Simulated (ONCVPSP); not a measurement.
**Ru: generating and testing an ONCV potential**

Do these settings give a usable potential? It is generated, then checked for transferability, scattering, ghosts and hardness.

The numbers are computed with ONCVPSP 4.0.1.1 (patched build) (PBEsol, scalar-relativistic, spin-unpolarised reference atom).

## Step 1: Settings

Typed settings, in words:

```json
{
 "element": "ruthenium (Ru, Z = 44)",
 "type": "optimised norm-conserving Vanderbilt (ONCV)",
 "frozen core": "[Ar] 3d10",
 "valence charge": "16",
 "reference configuration": "4s2 4p6 4d7 5s0.5 5p0.5",
 "partial waves": "4s+5s: rc 1.28 bohr, ncon 5, nbas 9, qcut 6.5 1/bohr, 3 projectors, debl 1 Ha; 4p+5p: rc 1.50 bohr, ncon 4, nbas 7, qcut 11.4 1/bohr, 2 projectors; 4d: rc 2.20 bohr, ncon 4, nbas 8, qcut 8.2 1/bohr, 1 projector",
 "local potential": "polynomial inside 1.28 bohr (lpopt 5, dvloc0 -1 Ha)",
 "core correction": "not asked for"
}
```

The nodes and maxima of the atom's own shells, from an earlier all-electron run, set the scale for the radii.

All-electron outer shells of the reference configuration (PBEsol, scalar-relativistic, ld1.x):

```
shell  level (eV)  outermost node (bohr)  outermost maximum (bohr)
   3p     -447.77                   0.16                      0.36
   3d     -273.95                      –                      0.30
   4s      -77.16                   0.48                      0.92
   4p      -47.24                   0.49                      0.98
   4d       -6.04                   0.48                      1.21
   5s       -4.85                   1.24                      2.69
   5p       -1.33                   1.41                      3.82
```

## Step 2: The generation run

Ru.dat

```
# ATOM AND REFERENCE CONFIGURATION
# atsym  z   nc   nv     iexc    psfile
  Ru 44.00    6    5  -116133      upf
#
#   n    l    f
    1    0    2.00
    2    0    2.00
    2    1    6.00
    3    0    2.00
    3    1    6.00
    3    2   10.00
    4    0    2.00
    4    1    6.00
    4    2    7.00
    5    0    0.50
    5    1    0.50
#
# PSEUDOPOTENTIAL AND OPTIMIZATION
# lmax
    2
#
#   l,   rc,      ep,       ncon, nbas, qcut
    0    1.28    0.00    5    9    6.50
    1    1.50    0.00    4    7   11.40
    2    2.20    0.00    4    8    8.20
#
# LOCAL POTENTIAL
# lloc, lpopt,  rc(5),   dvloc0
    4    5    1.28   -1.00
#
# VANDERBILT-KLEINMAN-BYLANDER PROJECTORs
# l, nproj, debl
    0    3    1.00
    1    2    3.50
    2    1    3.00
#
# MODEL CORE CHARGE
# icmod, fcfact, rcfact
    0    0.00    0.00
#
# LOG DERIVATIVE ANALYSIS
# epsh1, epsh2, depsh
   -4.00    5.00    0.02
#
# OUTPUT GRID
# rlmax, drl
    6.00    0.01
#
# TEST CONFIGURATIONS
# ncnf
    4
# nvcnf
#   n    l    f
    5
    4    0    2.00
    4    1    6.00
    4    2    7.00
    5    0    1.00
    5    1    0.00
#
    5
    4    0    2.00
    4    1    6.00
    4    2    7.00
    5    0    0.00
    5    1    0.00
#
    5
    4    0    2.00
    4    1    6.00
    4    2    6.00
    5    0    0.00
    5    1    0.00
#
    5
    4    0    2.00
    4    1    6.00
    4    2    5.00
    5    0    0.00
    5    1    0.00
#
```

Started as:

```
$ oncvpsp.x < Ru.dat > Ru.out
```

The output, Ru.out (without the consistency checks and plot data):

```text
ONCVPSP  (Optimized Norm-Conservinng Vanderbilt PSeudopotential)
scalar-relativistic version 4.0.1.1, modified

#   n    l    f        energy (Ha)
    1    0    2.00    -8.0574177E+02
    2    0    2.00    -1.1588192E+02
    2    1    6.00    -1.0380854E+02
    3    0    2.00    -2.0421985E+01
    3    1    6.00    -1.6455181E+01
    3    2   10.00    -1.0067359E+01
    4    0    2.00    -2.8357634E+00
    4    1    6.00    -1.7359699E+00
    4    2    7.00    -2.2197139E-01
    5    0    0.50    -1.7826137E-01
    5    1    0.50    -4.8741692E-02

Reference configufation results
  iterations    29
  all-electron total energy (Ha)   -4.52837010D+03

Begin loop to  construct optimized pseudo wave functions
and semi-local pseudopoentials for all angular momenta

   Wellstate for l =  0  n =  6
     eigenvalue =   0.8217
     asymptotic potential =   1.3217
     half-point radius =  4.3567

Calculating optimized projector #   1

 for l=   0

    Fraction of norm inside rc  0.794051
    Optimizing pswf for qcut=   6.49 a_B^-1,  ecut=  21.07 Ha
    Residual kinetic energy error=  9.52D-03 Ha

    Energy error per electron        Cutoff
         Ha          eV             Ha
         0.01000     0.27211       20.90
         0.00100     0.02721      109.75
         0.00010     0.00272      137.53
         0.00001     0.00027      153.32

Calculating optimized projector #   2

 for l=   0

    Fraction of norm inside rc  0.034771
    Optimizing pswf for qcut=   6.49 a_B^-1,  ecut=  21.07 Ha
    Residual kinetic energy error=  1.54D-03 Ha

    Energy error per electron        Cutoff
         Ha          eV             Ha
         0.01000     0.27211       15.15
         0.00100     0.02721       22.71
         0.00010     0.00272       60.27
         0.00001     0.00027      119.38

Calculating optimized projector #   3

 for l=   0

    Fraction of norm inside rc  0.036027
    Optimizing pswf for qcut=   6.49 a_B^-1,  ecut=  21.07 Ha
    Residual kinetic energy error=  2.51D-03 Ha

    Energy error per electron        Cutoff
         Ha          eV             Ha
         0.01000     0.27211       16.69
         0.00100     0.02721       24.20
         0.00010     0.00272       63.42
         0.00001     0.00027      123.98

Calculating optimized projector #   1

 for l=   1

    Fraction of norm inside rc  0.830127
    Optimizing pswf for qcut=  11.39 a_B^-1,  ecut=  64.89 Ha
    Residual kinetic energy error=  6.20D-08 Ha

    Energy error per electron        Cutoff
         Ha          eV             Ha
         0.01000     0.27211       25.76
         0.00100     0.02721       36.55
         0.00010     0.00272       44.87
         0.00001     0.00027       51.65

Calculating optimized projector #   2

 for l=   1

    Fraction of norm inside rc  0.016170
    Optimizing pswf for qcut=  11.39 a_B^-1,  ecut=  64.89 Ha
    Residual kinetic energy error=  1.83D-09 Ha

    Energy error per electron        Cutoff
         Ha          eV             Ha
         0.01000     0.27211        6.96
         0.00100     0.02721       21.88
         0.00010     0.00272       34.45
         0.00001     0.00027       43.42

Calculating optimized projector #   1

 for l=   2

    Fraction of norm inside rc  0.790944
    Optimizing pswf for qcut=   8.20 a_B^-1,  ecut=  33.58 Ha
    Residual kinetic energy error=  6.58D-09 Ha

    Energy error per electron        Cutoff
         Ha          eV             Ha
         0.01000     0.27211       15.73
         0.00100     0.02721       20.13
         0.00010     0.00272       23.82
         0.00001     0.00027       26.75

Construct Vanderbilt / Kleinmman-Bylander projectors

B matrix Hermiticity error, ll=   0
   1   2    2.8371E-04
   1   3   -4.2482E-04
   2   3    3.4041E-05

  Orthonormal projector coefficients  7.6193E+01  1.5640E+01  3.4715E+00

B matrix Hermiticity error, ll=   1
   1   2    9.6110E-05

  Orthonormal projector coefficients  8.5123E+00  1.0678E+00

Pseudoatom total energy  -94.173844

Diagnostic tests using Vanderbilt-Kleinman-Bylander pseudopotentials
  1 or more projectors used as specified by nproj input data

   l    rcore       rmatch      e in        delta e   norm test  slope test

   0   1.2840733   1.3230606  -2.8357634  -0.0000160   1.0001788   1.0001957
   0   1.2840733   1.3230606  -0.1782614   0.0000065   1.0000855   1.0000770
   0   1.2840733   1.3230606   0.8217386   0.0000379   1.0004895   1.0004895

   1   1.5001591   1.5457072  -1.7359699  -0.0000056   1.0001435   1.0001588
   1   1.5001591   1.5457072  -0.0487417   0.0000021   1.0000760   1.0000636

   2   2.2131257   2.2803209  -0.2219714  -0.0000008   0.9999986   1.0000045

 Testing for bound ghosts
   n   l    E NL Schr. Eq   E Basis Diag.   E Cutoff

   1   0       -2.835779       -2.835745    271.66
   2   0       -0.178255        0.061012    271.66

   2   1       -1.735975       -1.735940     99.18
   3   1       -0.048740        0.191090     99.18

   3   2       -0.221972       -0.221451     52.79

 Testing for highly-localized positive-energy ghosts
       l    <radius>/rc     E Basis Diag.   E Cutoff

       0        0.369303      137.433074    271.66  WARNING - GHOST(+)

       0        0.870772      230.789969    271.66  WARNING - GHOST(+)

Test configuration 0

   n   l     f        eae           eps        diff
   1   0  2.0000 -805.74176819
   2   0  2.0000 -115.88191783
   2   1  6.0000 -103.80854255
   3   0  2.0000  -20.42198497
   3   1  6.0000  -16.45518142
   3   2 10.0000  -10.06735888
   4   0  2.0000   -2.83576342   -2.83577944   -1.60D-05
   4   1  6.0000   -1.73596986   -1.73597546   -5.60D-06
   4   2  7.0000   -0.22197139   -0.22197221   -8.19D-07
   5   0  0.5000   -0.17826137   -0.17825490    6.47D-06
   5   1  0.5000   -0.04874169   -0.04873959    2.10D-06

    Total energies and differences
      AE_ref= -4.52837010D+03  AE_tst= -4.52837010D+03  dif=  0.00D+00
      PS_ref= -9.41738440D+01  PS_tst= -9.41738440D+01  dif= -1.28D-12
      PSP excitation error=  1.28D-12

Test configuration 1

   n   l     f        eae           eps        diff
   1   0  2.0000 -805.71098883
   2   0  2.0000 -115.85218642
   2   1  6.0000 -103.77877074
   3   0  2.0000  -20.39179182
   3   1  6.0000  -16.42499615
   3   2 10.0000  -10.03727010
   4   0  2.0000   -2.80453396   -2.80445298    8.10D-05
   4   1  6.0000   -1.70443252   -1.70438928    4.32D-05
   4   2  7.0000   -0.19171719   -0.19170174    1.54D-05
   5   0  1.0000   -0.15687351   -0.15687959   -6.08D-06

    Total energies and differences
      AE_ref= -4.52837010D+03  AE_tst= -4.52843367D+03  dif= -6.36D-02
      PS_ref= -9.41738440D+01  PS_tst= -9.42374299D+01  dif= -6.36D-02
      PSP excitation error=  1.13D-05

Test configuration 2

   n   l     f        eae           eps        diff
   1   0  2.0000 -805.98174450
   2   0  2.0000 -116.11875702
   2   1  6.0000 -104.04560019
   3   0  2.0000  -20.65969562
   3   1  6.0000  -16.69288633
   3   2 10.0000  -10.30480825
   4   0  2.0000   -3.07605789   -3.07633083   -2.73D-04
   4   1  6.0000   -1.97731594   -1.97744952   -1.34D-04
   4   2  7.0000   -0.46107789   -0.46112592   -4.80D-05

    Total energies and differences
      AE_ref= -4.52837010D+03  AE_tst= -4.52816542D+03  dif=  2.05D-01
      PS_ref= -9.41738440D+01  PS_tst= -9.39691409D+01  dif=  2.05D-01
      PSP excitation error= -2.38D-05

Test configuration 3

psatom: WARNING lschvkbb convergence error n,l,iter=   3   1   4
ea(ii),et,emin,emax -5.280603E-02 -5.808663E-02 -5.808663E-02 -5.808663E-02
run_config: WARNING for fully non-local PS atom, stg. 1
 WARNING no output for configuration 4

Test configuration 4

psatom: WARNING lschvkbb convergence error n,l,iter=   3   1   3
ea(ii),et,emin,emax -4.873959E-02 -5.361355E-02 -5.361355E-02 -5.361355E-02
run_config: WARNING for fully non-local PS atom, stg. 1
 WARNING no output for configuration 5
```

It took 3.5 s on 1 thread of AMD EPYC 9R45, shared host.

All-electron and pseudo partial waves u(r) = r·R(r), from the program's wave files:

| r (bohr) | 4d AE | 4d PS |
| --- | --- | --- |
| 0.110 | -0.1878 | 0.0034 |
| 0.220 | -0.3855 | 0.0259 |
| 0.330 | -0.3200 | 0.0808 |
| 0.440 | -0.1007 | 0.1721 |
| 0.550 | 0.1539 | 0.2932 |
| 0.660 | 0.3812 | 0.4298 |
| 0.770 | 0.5585 | 0.5640 |
| 0.880 | 0.6828 | 0.6792 |
| 0.990 | 0.7601 | 0.7642 |
| 1.100 | 0.7999 | 0.8148 |
| 1.210 | 0.8119 | 0.8330 |
| 1.320 | 0.8040 | 0.8252 |
| 1.430 | 0.7828 | 0.7997 |
| 1.540 | 0.7528 | 0.7640 |
| 1.650 | 0.7177 | 0.7238 |
| 1.760 | 0.6798 | 0.6825 |
| 1.870 | 0.6409 | 0.6417 |
| 1.980 | 0.6020 | 0.6022 |
| 2.090 | 0.5640 | 0.5640 |
| 2.200 | 0.5273 | 0.5273 |
| 2.310 | 0.4922 | 0.4922 |
| 2.420 | 0.4589 | 0.4589 |
| 2.530 | 0.4275 | 0.4275 |
| 2.640 | 0.3980 | 0.3980 |
| 2.750 | 0.3703 | 0.3703 |
| 2.860 | 0.3444 | 0.3444 |

## Step 3: Transferability, from the output's test configurations

2 tests gave no usable energy difference (4s2 4p6 4d6 5s0 5p0; 4s2 4p6 4d5 5s0 5p0).

Excitation and ionisation energies from 4s2 4p6 4d7 5s0.5 5p0.5, with the error of the potential.

```tsv
valence configuration	charge	ΔE all-electron (eV)	error AE − PS (meV)
4s2 4p6 4d7 5s1 5p0	0	-1.730	+0.3
4s2 4p6 4d7 5s0 5p0	+1	5.570	-0.6
```

## Step 4: Scattering by logarithmic derivatives

Taken from the files of the generation run. The phase is arctan(r·R′/R) of the radial function R, unwrapped, with energies in Ha. A pole is an energy at which the radial function vanishes at the test radius. The pseudo phase is shifted by a multiple of π to meet the all-electron one at the reference energy. Levels narrower than the energy grid can be missing from the poles. The last column is the largest difference on the grid between −0.5 and +0.5 Ha.

```tsv
channel	radius (bohr)	reference (Ha)	poles AE	poles PS	window around the reference with phases within 0.05 rad (Ha)	largest difference near zero (rad)
s	1.30	-0.18	-0.81	-0.81	the whole range	0.000
p	1.52	-0.05	-0.61	-0.61	the whole range	0.000
d	2.24	-0.22	0.14, 4.29	0.14, 4.49	below 1.3	0.002
```

Phases (rad) along the scan:

| E (Ha) | d AE | d PS | s AE | s PS |
| --- | --- | --- | --- | --- |
| -3.98 | 1.381 | 1.381 | -0.448 | -0.448 |
| -3.50 | 1.365 | 1.365 | -0.905 | -0.905 |
| -3.02 | 1.344 | 1.344 | -1.168 | -1.168 |
| -2.54 | 1.317 | 1.317 | -1.321 | -1.321 |
| -2.06 | 1.276 | 1.276 | -1.420 | -1.420 |
| -1.58 | 1.208 | 1.208 | -1.490 | -1.490 |
| -1.10 | 1.058 | 1.059 | -1.544 | -1.544 |
| -0.62 | 0.396 | 0.397 | -1.588 | -1.588 |
| -0.14 | -1.313 | -1.313 | -1.626 | -1.626 |
| 0.34 | -1.675 | -1.674 | -1.661 | -1.661 |
| 0.82 | -1.901 | -1.893 | -1.696 | -1.696 |
| 1.30 | -2.353 | -2.312 | -1.731 | -1.731 |
| 1.78 | -3.640 | -3.537 | -1.769 | -1.769 |
| 2.26 | -4.298 | -4.260 | -1.812 | -1.812 |
| 2.74 | -4.499 | -4.478 | -1.863 | -1.863 |
| 3.22 | -4.595 | -4.579 | -1.928 | -1.928 |
| 3.70 | -4.656 | -4.641 | -2.015 | -2.015 |
| 4.18 | -4.703 | -4.687 | -2.139 | -2.139 |
| 4.66 | -4.744 | -4.726 | -2.329 | -2.329 |

## Step 5: Convergence and ghost test

From the same output: the cutoffs (Ha) at which the residual kinetic energy of the hardest occupied pseudo-wave falls to 1 and 0.1 mHa per electron are 110 Ha and 138 Ha.

The program's own ghost test: no bound ghost flagged; GHOST(+) flagged for s at 3739.7 eV, s at 6280.1 eV.

Cutoff (Ha) at which the first wave of each channel reaches a given error (Ha per electron):

| error | s | p | d |
| --- | --- | --- | --- |
| 1.0e-02 | 20.9 | 25.8 | 15.7 |
| 3.2e-03 | 43.4 | 31.6 | 18.1 |
| 1.0e-03 | 109.8 | 36.5 | 20.1 |
| 3.2e-04 | 126.9 | 40.9 | 22.1 |
| 1.0e-04 | 137.5 | 44.9 | 23.8 |
| 3.2e-05 | 145.8 | 48.4 | 25.3 |
| 1.0e-05 | 153.3 | 51.6 | 26.8 |

## Step 6: What came out

| quantity | value |
| --- | --- |
| cutoffs for 1 and 0.1 mHa per electron, occupied waves | 110 Ha and 138 Ha |
| bound ghosts | none found |
| GHOST(+) flags | s at 3740 eV (1 near or above the test basis's cutoff) |
| largest test error (AE − PS) | -0.6 meV, for 4s2 4p6 4d7 5s0 5p0 (2 tests unsolved) |
| largest phase difference near zero energy, channels read | 0.002 rad |

By total energies transferability is very good where solved: the largest error is 0.6 meV on 5.6 eV, for 4s2 4p6 4d7 5s0 5p0. Of the tests 2 gave no usable energy difference, which is a warning in itself. The potential is very hard: the looser tolerance needs 110 Ha. At the looser tolerance the 4s wave is the slowest; 4p needs 37 Ha. It is free of bound ghosts as far as tested. Near zero energy the phases of the channels with partial waves agree within 0.002 rad. The program also flags highly localised states, GHOST(+) (s). All of this concerns the isolated atom, not yet a solid.
